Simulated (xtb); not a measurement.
# C2H3ClSi (SMILES Cl[SiH]1C=C1) at GFN2-xTB

What is the vertical singlet–triplet gap of C2H3ClSi at GFN2-xTB? 

The calculation is run with xtb 6.7.1.

6 further runs of the same task are left out: 3 that didn't finish, 3 set aside as unsound or not needed.

## (1) The system as given

The species is C2H3ClSi (7 atoms), meant as a singlet with charge 0. SMILES: `Cl[SiH]1C=C1`. Geometry: optimised at GFN2-xTB.

Bond lengths: Cl1–Si2 2.016 Å, Si2–C3 1.860 Å, Si2–C4 1.860 Å, C3–C4 1.342 Å, Si2–H5 1.445 Å, C3–H6 1.075 Å, C4–H7 1.075 Å. Some angles: Cl1–Si2–C3 121.4°, Cl1–Si2–C4 121.5°, C3–Si2–C4 42.3°, Si2–C3–C4 68.9°, Si2–C4–C3 68.8°, Cl1–Si2–H5 110.4°, C3–Si2–H5 123.0°, C4–Si2–H5 122.9°, Si2–C3–H6 155.3°, C4–C3–H6 135.8°.

## (2) Energy and forces at GFN2-xTB

Input file geo.gen:

```
7 C
 Cl Si C H
   1  1     -1.83614000     -1.75612000     -0.55906000
   2  2     -0.74126000     -0.06293000     -0.54890000
   3  3      0.30269000      0.40737000      0.91654000
   4  3      1.05905000     -0.07348000     -0.08187000
   5  4     -1.31069000      0.90928000     -1.45330000
   6  4      0.48066000      0.76975000      1.91318000
   7  4      2.10698000     -0.26197000     -0.23228000
```

Started as:

```console
xtb geo.gen --grad --chrg 0 -v > run.log
```

What it wrote, shortened:

```text
* xtb version 6.7.1
[...]
          :  # basis functions                  31          :
[...]
          :  # electrons                        22          :
[...]
          :  Hamiltonian                  GFN2-xTB          :
[...]
          :  net charge                          0          :
          :  unpaired electrons                  0          :
[...]
   *** convergence criteria satisfied after 16 iterations ***
[...]
         ::                     SUMMARY                     ::
         :::::::::::::::::::::::::::::::::::::::::::::::::::::
         :: total energy             -12.015825393873 Eh    ::
         :: gradient norm              0.000190505923 Eh/a0 ::
         :: HOMO-LUMO gap              3.563025997238 eV    ::
         ::.................................................::
         :: HOMO orbital eigv.        -9.765817776301 eV    ::
         :: LUMO orbital eigv.        -6.202791779064 eV    ::
         ::.................................................::
         :: SCC energy               -12.148433890810 Eh    ::
         :: -> isotropic ES            0.017798842079 Eh    ::
         :: -> anisotropic ES         -0.000019995034 Eh    ::
         :: -> anisotropic XC          0.006614907812 Eh    ::
         :: -> dispersion             -0.004212997522 Eh    ::
         :: repulsion energy           0.132608496937 Eh    ::
         :: add. restraining           0.000000000000 Eh    ::
         :: total charge               0.000000000000 e     ::
[...]
        11        2.0000           -0.3588872              -9.7658 (HOMO)
        12                         -0.2279484              -6.2028 (LUMO)
[...]
     #   Z          covCN         q      C6AA      α(0)
     1  17          0.804    -0.248   106.896    15.816
     2  14          3.486     0.443   102.612    19.634
     3   6          2.786    -0.120    31.043     9.126
     4   6          2.786    -0.121    31.045     9.127
     5   1          0.923    -0.041     3.889     3.084
     6   1          0.926     0.044     2.399     2.422
     7   1          0.926     0.044     2.398     2.422
[...]
     #   Z sym  total        # sym  WBO       # sym  WBO       # sym  WBO
 ---------------------------------------------------------------------------
     1  17      1.207 --     2      1.050
     2  14      3.913 --     1      1.050     3      0.974     4      0.974
                             5      0.849
     3   6      3.931 --     4      1.902     2      0.974     6      0.955
     4   6      3.931 --     3      1.902     2      0.974     7      0.955
     5   1      0.998 --     2      0.849
     6   1      0.998 --     3      0.955
     7   1      0.998 --     4      0.955
 ---------------------------------------------------------------------------
[...]
molecular dipole:
                 x           y           z       tot (Debye)
 q only:        0.246       0.664      -0.134
   full:        0.123       0.435      -0.116       1.185
molecular quadrupole (traceless):
[...]
          | TOTAL ENERGY              -12.015825393873 Eh   |
          | GRADIENT NORM               0.000190505923 Eh/α |
          | HOMO-LUMO GAP               3.563025997238 eV   |
           -------------------------------------------------
[...]
```

Standard error:

```text
normal termination of xtb
```

It took 0.034 s on 1 thread of Arm Neoverse N1, shared host.

## (3) The triplet: the energy at GFN2-xTB

Input file .CHRG:

```
0
```

Input file .UHF:

```
2
```

Input file start.xyz:

```xyz
7

Cl    -1.83614000    -1.75612000    -0.55906000
Si    -0.74126000    -0.06293000    -0.54890000
C      0.30269000     0.40737000     0.91654000
C      1.05905000    -0.07348000    -0.08187000
H     -1.31069000     0.90928000    -1.45330000
H      0.48066000     0.76975000     1.91318000
H      2.10698000    -0.26197000    -0.23228000
```

Started as:

```console
xtb start.xyz --gfn 2 -P 1 > run.log
```

What it wrote, shortened:

```text
* xtb version 6.7.1
[...]
          :  # basis functions                  31          :
[...]
          :  # electrons                        22          :
[...]
          :  Hamiltonian                  GFN2-xTB          :
[...]
          :  net charge                          0          :
          :  unpaired electrons                  2          :
[...]
   *** convergence criteria satisfied after 18 iterations ***
[...]
         ::                     SUMMARY                     ::
         :::::::::::::::::::::::::::::::::::::::::::::::::::::
         :: total energy             -11.879549666457 Eh    ::
         :: gradient norm              0.090794214896 Eh/a0 ::
         :: HOMO-LUMO gap              0.451828753478 eV    ::
         ::.................................................::
         :: SCC energy               -12.012158163394 Eh    ::
         :: -> isotropic ES            0.020273176932 Eh    ::
         :: -> anisotropic ES         -0.000257416691 Eh    ::
         :: -> anisotropic XC          0.003074884793 Eh    ::
         :: -> dispersion             -0.004165132369 Eh    ::
         :: repulsion energy           0.132608496937 Eh    ::
         :: add. restraining           0.000000000000 Eh    ::
         :: total charge               0.000000000000 e     ::
         :::::::::::::::::::::::::::::::::::::::::::::::::::::
[...]
        12        0.9998           -0.2142446              -5.8299 (HOMO)
        13        0.0002           -0.1976402              -5.3781 (LUMO)
[...]
     #   Z          covCN         q      C6AA      α(0)
     1  17          0.804    -0.253   107.055    15.828
     2  14          3.486     0.448   102.468    19.620
     3   6          2.786    -0.146    31.742     9.229
     4   6          2.786    -0.146    31.745     9.229
     5   1          0.923    -0.022     3.469     2.913
     6   1          0.926     0.060     2.205     2.322
     7   1          0.926     0.059     2.206     2.322
[...]
molecular dipole:
                 x           y           z       tot (Debye)
 q only:        0.217       0.712      -0.179
   full:        0.069       0.344      -0.116       0.940
molecular quadrupole (traceless):
[...]
          | TOTAL ENERGY              -11.879549666457 Eh   |
          | GRADIENT NORM               0.090794214896 Eh/α |
          | HOMO-LUMO GAP               0.451828753478 eV   |
           -------------------------------------------------
[...]
```

Standard error:

```text
normal termination of xtb
```

Wall time 0.034 s (1 thread of Arm Neoverse N1, shared host).

## (4) Outcome

Level: GFN2-xTB.

| quantity | value |
| --- | --- |
| singlet: total energy | -12.01583 Eh |
| singlet: dipole moment | 1.19 D |
| singlet: HOMO energy | -9.77 eV |
| singlet: LUMO energy | -6.20 eV |
| singlet: HOMO–LUMO gap | 3.56 eV |
| singlet: dispersion energy | -11.06 kJ/mol |
| singlet: largest force on an atom | 0.005 eV/Å |
| singlet: mean polarisability (D4 model) | 61.6 bohr³ |
| triplet: total energy | -11.87955 Eh |
| triplet: dipole moment | 0.94 D |
| triplet: HOMO energy (partly filled) | -5.83 eV |
| triplet: LUMO energy | -5.38 eV |
| triplet: dispersion energy | -10.94 kJ/mol |
| triplet: mean polarisability (D4 model) | 61.5 bohr³ |
| vertical energy of the triplet above the singlet | 3.708 eV |

In words: The method runs without spin polarisation, so open shells lack the exchange term that lowers high spin: such gaps come out too high and can have the wrong sign. At this shape the triplet lies 3.71 eV (358 kJ/mol) above the singlet. Mulliken charges (singlet) run from -0.25 on Cl1 to +0.44 on Si2.
